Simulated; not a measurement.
# BP (zinc blende): phonons, part 4 of 4

Aim: for BP (zinc blende), 8 runs in a chain (phonons).

DFT PBEsol, scalar-relativistic, plane waves, PAW. Earlier steps stand in the parts before.

## (8) Phonons

input.yaml

```yaml
crystal:
  lattice:
    - [0.0, 2.2675, 2.2675]
    - [2.2675, 0.0, 2.2675]
    - [2.2675, 2.2675, 0.0]
  atoms:
    - { symbol: B, position: [0.0, 0.0, 0.0] }
    - { symbol: P, position: [0.25, 0.25, 0.25] }
scf:
  occupations: { method: fixed }
output: {}
hamiltonian:
  xc: pbesol
basis:
  ecutwfc: 400
kpoints:
  mp_grid: { grid: [10, 10, 10] }
phonons:
  method: dfpt
  dielectric: true
  eigenvectors: false
  rigid_motions: translations
```

Command:

```console
> dft run input.yaml --threads 2 --pin off --max-ram 6144MiB --backend cpu --events-out ev --progress --plain --runs-dir out
```

What it wrote:

```text
Warning: basis.ecutwfc = 400 eV is below the records' recommended 420 eV, and the density's cutoff is lower with it unless basis.ecutrho_ratio is high enough to keep the records' density cutoff: compare with a run at a higher cutoff
Warning: RAYON_NUM_THREADS=2 ignored (pool sized by the plan → 2); use --threads N
Engine: dft, aarch64-unknown-linux-gnu
Pseudopotentials: kind: paw
Pseudopotential: B, paw, valence charge 3, recommended cutoff 420 eV (normal), B.paw
Pseudopotential: P, paw, valence charge 5, recommended cutoff 420 eV (normal), P.paw
Functional definition: PBEsol
  exchange = pbesol_x
  correlation = pbesol_c
Crystal: 2 atoms, lattice volume = 23.317 Å³
Basis set: ecut = 400 eV, 411 PW (Γ), exchange–correlation on 48×48×48 points (8 copies of the dense FFT grid, shifted against one another)
Bands: 8, of which v1, the nominal top of the filled ones, is band 4 counted from 1 (3 counted from 0)
Symmetry: 24 space group operations
k-points: 171 of 1000 (irreducible under 4 space group operations, time reversal used)
Non-local potential: B, projectors of the file, l = 0: 2, l = 1: 2, l = 2: 1
Non-local potential: P, projectors of the file, l = 0: 2, l = 1: 2, l = 2: 2
PAW form: soft (Blöchl's): semilocal exchange-correlation on the pseudo side does not see the compensation charge
PAW frozen core: B, regenerated for the run's functional, and the local potential with it (the file was generated under x = pbe(κ = 0.804, μ = 0.2195149727645171), c = pbe(β = 0.06672455060314922))
PAW frozen core: P, regenerated for the run's functional, and the local potential with it (the file was generated under x = pbe(κ = 0.804, μ = 0.2195149727645171), c = pbe(β = 0.06672455060314922))
PAW one-centre angular grid: B, 110 points (default); XC on 64 Gauss nodes
PAW one-centre angular grid: P, 110 points (default); XC on 64 Gauss nodes
Initial density: superposition of atomic densities (neutral atoms: chi_scale 0, normalization atom), corrected by the library's trained network
Initial wavefunctions: pseudopotential atomic-orbital guess
Functional: x = pbesol(κ = 0.804, μ = 0.12345679012345678), c = pbesol(β = 0.046)
SCF iter   1: F=—  HF=-893.587414 eV  |F-HF|=—  |Δ(HF+E_count)|=         —  Δρ=4.58e-3  dr2=6.06e-3  ethr=1.77e-3  ⟨swp⟩=5.1  Hψ=10003  notcnv=0  defer=322
preconditioner: auto → none  [insulator: Δε(μ)=1.097 eV  Ē_g=12.758 eV  n_scr=0 (ndim 8)  ℏωp=21.8 eV  f_vac=0.000  ε∞_Penn≈3.9]
SCF iter   2: F=—  HF=-893.586010 eV  |F-HF|=—  |Δ(HF+E_count)|=   1.40e-3  Δρ=1.67e-3  dr2=7.06e-4  ethr=7.57e-5  ⟨swp⟩=2.4  Hψ=3367  notcnv=0  defer=331
SCF iter   3: F=—  HF=-893.585843 eV  |F-HF|=—  |Δ(HF+E_count)|=   1.67e-4  Δρ=5.47e-4  dr2=6.17e-5  ethr=8.83e-6  ⟨swp⟩=3.0  Hψ=2408  notcnv=0  defer=331
SCF iter   4: F=—  HF=-893.585843 eV  |F-HF|=—  |Δ(HF+E_count)|=   4.70e-7  Δρ=1.29e-4  dr2=2.10e-6  ethr=7.71e-7  ⟨swp⟩=2.0  Hψ=2052  notcnv=0  defer=316
SCF iter   5: F=—  HF=-893.585844 eV  |F-HF|=—  |Δ(HF+E_count)|=   1.02e-6  Δρ=3.42e-5  dr2=3.52e-7  ethr=2.63e-8  ⟨swp⟩=2.2  Hψ=1964  notcnv=0  defer=296
SCF iter   6: F=—  HF=-893.585844 eV  |F-HF|=—  |Δ(HF+E_count)|=   4.21e-7  Δρ=1.13e-5  dr2=3.68e-8  ethr=4.40e-9  ⟨swp⟩=2.0  Hψ=1888  notcnv=0  defer=289
SCF iter   7: F=-893.585844 eV  HF=-893.585844 eV  |F-HF|=3.41e-12  |Δ(HF+E_count)|=   1.16e-8  Δρ=2.14e-7  dr2=7.33e-12  ethr=1.25e-12  ⟨swp⟩=10.2  Hψ=11393  notcnv=0
SCF 1 converged in 7 iterations: F = -893.585844 eV  dr2 = 7.33e-12
NSCF: frozen V_eff on 2 k-points
DFPT response loops at Γ: preconditioner auto → none (the input reference at scf.mixing.eps_inf says where Resta's filter doesn't serve); β = 0.50; Broyden in place of MSR1
── the response to a field inside a basis, on 10×10×10 k-points: an SCF that follows is theirs, and a resumed run solves both again ──
Bands: 5, of which v1, the nominal top of the filled ones, is band 4 counted from 1 (3 counted from 0)
k-points: 110 of 1000 (irreducible under 6 space group operations, time reversal used)
Initial density: handed on by an earlier stage of this run
Initial wavefunctions: pseudopotential atomic-orbital guess (no wavefunctions were taken with the density)
Eigensolver: Dense (110 Hₖ)
SCF iter   1: F=—  HF=-893.587813 eV  |F-HF|=—  |Δ(HF+E_count)|=         —  Δρ=2.60e-4  dr2=1.90e-6  ethr=1.00e-1
preconditioner: auto → none  [insulator: Δε(μ)=1.351 eV  Ē_g=9.836 eV  n_scr=0 (ndim 8)  ℏωp=21.8 eV  f_vac=0.000  ε∞_Penn≈5.9]
SCF iter   2: F=—  HF=-893.587817 eV  |F-HF|=—  |Δ(HF+E_count)|=   3.34e-6  Δρ=1.33e-4  dr2=5.11e-7  ethr=2.37e-8
SCF iter   3: F=-893.587818 eV  HF=-893.587818 eV  |F-HF|=6.12e-8  |Δ(HF+E_count)|=   1.21e-6  Δρ=1.79e-5  dr2=8.37e-8  ethr=6.39e-9
SCF 1 converged in 3 iterations: F = -893.587818 eV  dr2 = 8.37e-8
DFPT response loops at Γ: mixed as the last ones told, above
WARN: field response: ε∞ stands inside a basis, on 10×10×10 points; the force constants stand on the 10×10×10 k-mesh, whose period is 13.95 times the interband length at k = (0.0000, 0.0000, 0.0000), direct gap 3.364 eV, under 14: take them and everything formed from them as unconverged, and compare with a denser kpoints.mp_grid
SCF converged after 7 iterations
Free energy (F): -893.585844 eV
Harris-Foulkes:  -893.585844 eV  (|F-HF|=3.41e-12)
Internal energy: -893.585844 eV  (E = F + TS)
E sigma→0 (E₀):  -893.585844 eV
Fermi energy:    9.251594 eV
--- Per-component energies (eV) ---
  E_band       = 21.839388
  E_kinetic    = 121.483904
  E_local      = -67.535888  (includes V_loc(G=0)·N_el)
  E_nonlocal   = 45.214663
  E_hartree    = 16.708473
  E_xc         = -94.216996
  E_vxc        = -100.393535  (∫ρ·V_xc dr)
  E_paw        = -629.620429  (= ΣΔE_a)
  E_vpaw       = -10.346703  (= ΣTr[D̂ρ^β])
  E_aug_tail   = -0.000002  (compensation charges beyond the density's cutoff)
  E_ewald      = -285.680377
  E_core_change = 0.060807  (= ΣΔE_core)
  E_smearing   = -0.000000  (= −TS)
  E_closure    = 0.000000  (closes the sum)
  Σ components = -893.585844   (vs F -893.585844, Δ=0.00e0)
--- Band table (eV; the first three rows and the last of 171) ---
  k-point 0: bands = ["-6.2531", "9.2516", "9.2516", "9.2516", "12.6161", "12.6161", "12.6161", "16.6206"]
  k-point 1: bands = ["-6.0722", "7.9396", "8.9540", "8.9540", "13.0263", "13.0263", "13.0477", "17.1381"]
  k-point 2: bands = ["-5.5362", "5.5847", "8.3920", "8.3920", "13.2388", "13.7435", "13.7435", "18.2788"]
  k-point 170: bands = ["-1.3968", "1.2527", "3.2888", "4.5237", "14.0448", "15.3723", "16.9611", "17.5433"]
--- Phonons (Γ-DFPT): 2 representative perturbations + reference, on 171 of 1000 k-points (Σ response iterations 6) ---
  k mesh reduced under 4 symmetry operations, with k and −k counted as one. Each operation leaves every solved perturbation unchanged. A smaller set is not considered because the run solves the response to a homogeneous field
  ASR residual: 1.618e-4 → 0.000e0 eV/Å²; symmetrization residual: 3.151e-7 eV/Å²
  ASR residual per site (eV/Å²): 1.65e-5 1.62e-4
  Γ frequencies (cm⁻¹): 0.00 0.00 0.00 803.00 803.00 803.00
  ε∞ (high-frequency dielectric tensor):
        9.307430     0.000000     0.000000
        0.000000     9.307430     0.000000
        0.000000     0.000000     9.307430
  ε⁰ (static dielectric tensor: ions relaxed, cell fixed):
        9.422319     0.000000     0.000000
        0.000000     9.422319     0.000000
        0.000000     0.000000     9.422319
  ε⁰ − ε∞ (ionic part):
        0.114890     0.000000    -0.000000
        0.000000     0.114890     0.000000
       -0.000000     0.000000     0.114890
  softest optical mode at Γ: 803.00 cm⁻¹; the repairs (sum rule, projections) moved no ω² at Γ by more than (1.21 cm⁻¹)²
  Born effective charges Z* (e; rows j = field, columns β = displacement):
    site 0:
        -0.53038    0.00000    0.00000
        -0.00000   -0.53038   -0.00000
         0.00000   -0.00000   -0.53038
    site 1:
         0.53038   -0.00000   -0.00000
         0.00000    0.53038    0.00000
        -0.00000    0.00000    0.53038
  Z* charge neutrality: 3.843e-4 e pre-enforcement
  solved inside a basis spanned on kpoints, on 10×10×10 k-points, its susceptibility summed on 14×14×14: ε∞ is read to err by 2.8e-2, Z* by 5.6e-3 e (field_mesh: kpoints solves on kpoints); Z* is corrected for what the basis lacks
  optical modes at Γ without the LO–TO term, one row a degenerate level:
      ω (cm⁻¹)  modes    IR ((D/Å)²/amu)
        803.00      3             2.4297
  optical modes at Γ + LO–TO along q̂ = [1.0000, 0.0000, 0.0000]:
      ω (cm⁻¹)  modes    IR ((D/Å)²/amu)
        803.00      2             1.6198
        807.94      1             0.8099
  optical modes at Γ + LO–TO along q̂ = [0.0000, 1.0000, 0.0000]:
      ω (cm⁻¹)  modes    IR ((D/Å)²/amu)
        803.00      2             1.6198
        807.94      1             0.8099
  optical modes at Γ + LO–TO along q̂ = [0.0000, 0.0000, 1.0000]:
      ω (cm⁻¹)  modes    IR ((D/Å)²/amu)
        803.00      2             1.6198
        807.94      1             0.8099
```

Run time: 14 s. Hardware: 2 threads of Arm Neoverse V1, shared host; peak memory 0.44 GiB.

Optical levels at the zone centre, without the three acoustic modes and without the macroscopic field of LO modes (i: imaginary):

```tsv
cm⁻¹	THz	modes	IR intensity ((D/Å)²/amu)
803	24.07	3	2.43
```

Diagonal Born charges in e, distinct sites:

```tsv
atom	Z*xx	Z*yy	Z*zz	mean
B1	-0.53	-0.53	-0.53	-0.53
P2	0.53	0.53	0.53	0.53
```

Each polar mode adds Δε = (4.92064×10⁷/V)·S/ν² along x (S its oscillator strength in e²/amu, ν in cm⁻¹, V = 23.32 Å³):

```tsv
ν (cm⁻¹)	S_xx	Δε
803.0	0.0351	0.11
```

The sum is 0.11; with ε∞,xx = 9.31 that makes 9.42, and the run's static tensor has 9.42.

For a wave vector along x the longitudinal modes lie at 808 cm⁻¹. The Lyddane–Sachs–Teller product Π(ν_LO/ν_TO)² = 1.01 matches ε0/ε∞ = 1.01.

## (9) Phonons

Edit input.yaml of step 8 so:

```diff
@@ -14,3 +14,3 @@
 basis:
-  ecutwfc: 400
+  ecutwfc: 700
 kpoints:
```

Command:

```console
> dft run input.yaml --threads 2 --pin off --max-ram 6144MiB --backend cpu --events-out ev --progress --plain --runs-dir out
```

What it wrote:

```text
Warning: RAYON_NUM_THREADS=2 ignored (pool sized by the plan → 2); use --threads N
[... 7 set-up lines as earlier in the session ...]
Crystal: 2 atoms, lattice volume = 23.317 Å³
Basis set: ecut = 700 eV, 941 PW (Γ), exchange–correlation on 60×60×60 points (8 copies of the dense FFT grid, shifted against one another)
Bands: 8, of which v1, the nominal top of the filled ones, is band 4 counted from 1 (3 counted from 0)
[... 1 set-up line as earlier in the session ...]
k-points: 171 of 1000 (irreducible under 4 space group operations, time reversal used)
[... 10 set-up lines as earlier in the session ...]
SCF iter   1: F=—  HF=-893.591760 eV  |F-HF|=—  |Δ(HF+E_count)|=         —  Δρ=4.55e-3  dr2=5.95e-3  ethr=1.77e-3  ⟨swp⟩=5.1  Hψ=10006  notcnv=0  defer=323
preconditioner: auto → none  [insulator: Δε(μ)=1.098 eV  Ē_g=12.758 eV  n_scr=0 (ndim 8)  ℏωp=21.8 eV  f_vac=0.000  ε∞_Penn≈3.9]
SCF iter   2: F=—  HF=-893.590388 eV  |F-HF|=—  |Δ(HF+E_count)|=   1.37e-3  Δρ=1.62e-3  dr2=6.75e-4  ethr=7.44e-5  ⟨swp⟩=2.5  Hψ=3375  notcnv=0  defer=331
SCF iter   3: F=—  HF=-893.590225 eV  |F-HF|=—  |Δ(HF+E_count)|=   1.63e-4  Δρ=5.36e-4  dr2=6.01e-5  ethr=8.44e-6  ⟨swp⟩=3.0  Hψ=2411  notcnv=0  defer=331
SCF iter   4: F=—  HF=-893.590224 eV  |F-HF|=—  |Δ(HF+E_count)|=   9.37e-7  Δρ=1.28e-4  dr2=2.06e-6  ethr=7.51e-7  ⟨swp⟩=2.0  Hψ=2052  notcnv=0  defer=317
SCF iter   5: F=—  HF=-893.590225 eV  |F-HF|=—  |Δ(HF+E_count)|=   1.06e-6  Δρ=3.31e-5  dr2=3.29e-7  ethr=2.58e-8  ⟨swp⟩=2.2  Hψ=1971  notcnv=0  defer=297
SCF iter   6: F=—  HF=-893.590226 eV  |F-HF|=—  |Δ(HF+E_count)|=   4.93e-7  Δρ=1.09e-5  dr2=3.41e-8  ethr=4.11e-9  ⟨swp⟩=2.0  Hψ=1881  notcnv=0  defer=290
SCF iter   7: F=-893.590226 eV  HF=-893.590226 eV  |F-HF|=1.43e-11  |Δ(HF+E_count)|=   1.07e-8  Δρ=3.05e-7  dr2=2.12e-11  ethr=1.25e-12  ⟨swp⟩=10.7  Hψ=11685  notcnv=0
SCF 1 converged in 7 iterations: F = -893.590226 eV  dr2 = 2.12e-11
NSCF: frozen V_eff on 2 k-points
DFPT response loops at Γ: preconditioner auto → none (the input reference at scf.mixing.eps_inf says where Resta's filter doesn't serve); β = 0.50; Broyden in place of MSR1
── the response to a field inside a basis, on 10×10×10 k-points: an SCF that follows is theirs, and a resumed run solves both again ──
Bands: 5, of which v1, the nominal top of the filled ones, is band 4 counted from 1 (3 counted from 0)
k-points: 110 of 1000 (irreducible under 6 space group operations, time reversal used)
[... 2 set-up lines as earlier in the session ...]
Eigensolver: Dense (110 Hₖ)
SCF iter   1: F=—  HF=-893.589982 eV  |F-HF|=—  |Δ(HF+E_count)|=         —  Δρ=4.07e-5  dr2=9.86e-8  ethr=1.00e-1
preconditioner: auto → none  [insulator: Δε(μ)=1.351 eV  Ē_g=9.836 eV  n_scr=0 (ndim 8)  ℏωp=21.8 eV  f_vac=0.000  ε∞_Penn≈5.9]
SCF iter   2: F=-893.589982 eV  HF=-893.589982 eV  |F-HF|=5.85e-8  |Δ(HF+E_count)|=   1.60e-7  Δρ=2.03e-5  dr2=1.89e-8  ethr=1.23e-9
SCF 1 converged in 2 iterations: F = -893.589982 eV  dr2 = 1.89e-8
DFPT response loops at Γ: mixed as the last ones told, above
WARN: field response: ε∞ stands inside a basis, on 10×10×10 points; the force constants stand on the 10×10×10 k-mesh, whose period is 13.95 times the interband length at k = (0.0000, 0.0000, 0.0000), direct gap 3.365 eV, under 14: take them and everything formed from them as unconverged, and compare with a denser kpoints.mp_grid
SCF converged after 7 iterations
Free energy (F): -893.590226 eV
Harris-Foulkes:  -893.590226 eV  (|F-HF|=1.43e-11)
Internal energy: -893.590226 eV  (E = F + TS)
E sigma→0 (E₀):  -893.590226 eV
Fermi energy:    9.250363 eV
--- Per-component energies (eV) ---
  E_band       = 21.836382
  E_kinetic    = 121.472727
  E_local      = -67.545077  (includes V_loc(G=0)·N_el)
  E_nonlocal   = 45.230474
  E_hartree    = 16.709185
  E_xc         = -94.212558
  E_vxc        = -100.388185  (∫ρ·V_xc dr)
  E_paw        = -629.625407  (= ΣΔE_a)
  E_vpaw       = -10.351929  (= ΣTr[D̂ρ^β])
  E_aug_tail   = -0.000001  (compensation charges beyond the density's cutoff)
  E_ewald      = -285.680377
  E_core_change = 0.060807  (= ΣΔE_core)
  E_smearing   = -0.000000  (= −TS)
  E_closure    = 0.000000  (closes the sum)
  Σ components = -893.590226   (vs F -893.590226, Δ=0.00e0)
--- Band table (eV; the first three rows and the last of 171) ---
  k-point 0: bands = ["-6.2532", "9.2504", "9.2504", "9.2504", "12.6157", "12.6157", "12.6157", "16.6204"]
  k-point 1: bands = ["-6.0723", "7.9391", "8.9530", "8.9530", "13.0259", "13.0259", "13.0473", "17.1379"]
  k-point 2: bands = ["-5.5364", "5.5842", "8.3912", "8.3912", "13.2380", "13.7430", "13.7430", "18.2783"]
  k-point 170: bands = ["-1.3973", "1.2527", "3.2883", "4.5232", "14.0441", "15.3719", "16.9602", "17.5427"]
--- Phonons (Γ-DFPT): 2 representative perturbations + reference, on 171 of 1000 k-points (Σ response iterations 6) ---
  k mesh reduced under 4 symmetry operations, with k and −k counted as one. Each operation leaves every solved perturbation unchanged. A smaller set is not considered because the run solves the response to a homogeneous field
  ASR residual: 2.131e-4 → 0.000e0 eV/Å²; symmetrization residual: 2.981e-7 eV/Å²
  ASR residual per site (eV/Å²): 5.46e-5 2.13e-4
  Γ frequencies (cm⁻¹): 0.00 0.00 0.00 803.29 803.29 803.29
  ε∞ (high-frequency dielectric tensor):
        9.307208    -0.000000    -0.000000
       -0.000000     9.307208     0.000000
       -0.000000     0.000000     9.307208
  ε⁰ (static dielectric tensor: ions relaxed, cell fixed):
        9.422000    -0.000000    -0.000000
       -0.000000     9.422000     0.000000
       -0.000000     0.000000     9.422000
  ε⁰ − ε∞ (ionic part):
        0.114792    -0.000000     0.000000
       -0.000000     0.114792    -0.000000
        0.000000    -0.000000     0.114792
  softest optical mode at Γ: 803.29 cm⁻¹; the repairs (sum rule, projections) moved no ω² at Γ by more than (1.38 cm⁻¹)²
  Born effective charges Z* (e; rows j = field, columns β = displacement):
    site 0:
        -0.53035    0.00000   -0.00000
         0.00000   -0.53035   -0.00000
        -0.00000   -0.00000   -0.53035
    site 1:
         0.53035   -0.00000    0.00000
        -0.00000    0.53035    0.00000
         0.00000    0.00000    0.53035
  Z* charge neutrality: 4.811e-5 e pre-enforcement
  solved inside a basis spanned on kpoints, on 10×10×10 k-points, its susceptibility summed on 14×14×14: ε∞ is read to err by 2.7e-2, Z* by 5.4e-3 e (field_mesh: kpoints solves on kpoints); Z* is corrected for what the basis lacks
  optical modes at Γ without the LO–TO term, one row a degenerate level:
      ω (cm⁻¹)  modes    IR ((D/Å)²/amu)
        803.29      3             2.4294
  optical modes at Γ + LO–TO along q̂ = [1.0000, 0.0000, 0.0000]:
      ω (cm⁻¹)  modes    IR ((D/Å)²/amu)
        803.29      2             1.6196
        808.23      1             0.8098
  optical modes at Γ + LO–TO along q̂ = [0.0000, 1.0000, 0.0000]:
      ω (cm⁻¹)  modes    IR ((D/Å)²/amu)
        803.29      2             1.6196
        808.23      1             0.8098
  optical modes at Γ + LO–TO along q̂ = [0.0000, 0.0000, 1.0000]:
      ω (cm⁻¹)  modes    IR ((D/Å)²/amu)
        803.29      2             1.6196
        808.23      1             0.8098
```

It took 23 s on 2 threads of Arm Neoverse V1, shared host; peak memory 0.53 GiB.

Optical levels at the zone centre, without the three acoustic modes and without the macroscopic field of LO modes (i: imaginary):

```tsv
cm⁻¹	modes	IR intensity ((D/Å)²/amu)
803	3	2.43
```

Diagonal Born charges in e, distinct sites:

```tsv
atom	Z*xx	Z*yy	Z*zz	mean
B1	-0.53	-0.53	-0.53	-0.53
P2	0.53	0.53	0.53	0.53
```

Each polar mode adds Δε = (4.92064×10⁷/V)·S/ν² along x (S its oscillator strength in e²/amu, ν in cm⁻¹, V = 23.32 Å³):

```tsv
ν (cm⁻¹)	S_xx	Δε
803.3	0.0351	0.11
```

The sum is 0.11; with ε∞,xx = 9.31 that makes 9.42, and the run's static tensor has 9.42.

For a wave vector along x the longitudinal modes lie at 808 cm⁻¹. The Lyddane–Sachs–Teller product Π(ν_LO/ν_TO)² = 1.01 matches ε0/ε∞ = 1.01.

## (10) Summary of results

What follows sums up all 4 parts.

```
                                          quantity               value
optical modes at Γ (without the LO field) (step 2)            848 cm⁻¹
                     ε∞, principal values (step 2)                9.31
                    ε0 with the ions free (step 2)                 9.4
                        mean Born charges (step 2)  B -0.53, P +0.53 e
                   LO modes for q along x (step 2)            853 cm⁻¹
optical modes at Γ (without the LO field) (step 3)            819 cm⁻¹
                     ε∞, principal values (step 3)                9.31
                    ε0 with the ions free (step 3)                 9.4
                        mean Born charges (step 3)  B -0.53, P +0.53 e
                   LO modes for q along x (step 3)            824 cm⁻¹
optical modes at Γ (without the LO field) (step 4)            805 cm⁻¹
                     ε∞, principal values (step 4)                9.31
                    ε0 with the ions free (step 4)                 9.4
                        mean Born charges (step 4)  B -0.53, P +0.53 e
                   LO modes for q along x (step 4)            810 cm⁻¹
optical modes at Γ (without the LO field) (step 5)            804 cm⁻¹
                     ε∞, principal values (step 5)                9.31
                    ε0 with the ions free (step 5)                 9.4
                        mean Born charges (step 5)  B -0.53, P +0.53 e
                   LO modes for q along x (step 5)            808 cm⁻¹
optical modes at Γ (without the LO field) (step 6)            803 cm⁻¹
                     ε∞, principal values (step 6)                9.31
                    ε0 with the ions free (step 6)                 9.4
                        mean Born charges (step 6)  B -0.53, P +0.53 e
                   LO modes for q along x (step 6)            808 cm⁻¹
optical modes at Γ (without the LO field) (step 7)            801 cm⁻¹
                     ε∞, principal values (step 7)                9.31
                    ε0 with the ions free (step 7)                 9.4
                        mean Born charges (step 7)  B -0.52, P +0.52 e
                   LO modes for q along x (step 7)            805 cm⁻¹
optical modes at Γ (without the LO field) (step 8)            803 cm⁻¹
                     ε∞, principal values (step 8)                9.31
                    ε0 with the ions free (step 8)                 9.4
                        mean Born charges (step 8)  B -0.53, P +0.53 e
                   LO modes for q along x (step 8)            808 cm⁻¹
optical modes at Γ (without the LO field) (step 9)            803 cm⁻¹
                     ε∞, principal values (step 9)                9.31
                    ε0 with the ions free (step 9)                 9.4
                        mean Born charges (step 9)  B -0.53, P +0.53 e
                   LO modes for q along x (step 9)            808 cm⁻¹
```

In words: No zone-centre mode (step 2) is imaginary. That tests stability at Γ alone. Of the static screening (step 2), 1 % comes from the ions' motion. By the run's own warning the mesh is too coarse for the force constants and what follows from them. All optical modes at Γ (step 3) are real. The ions give 1 % of the static dielectric constant (step 3). The log warns that the force constants on this k mesh, and the frequencies and static response formed from them, are not converged. All optical modes at Γ (step 4) are real. The settings are coarse, so take the values as rough.
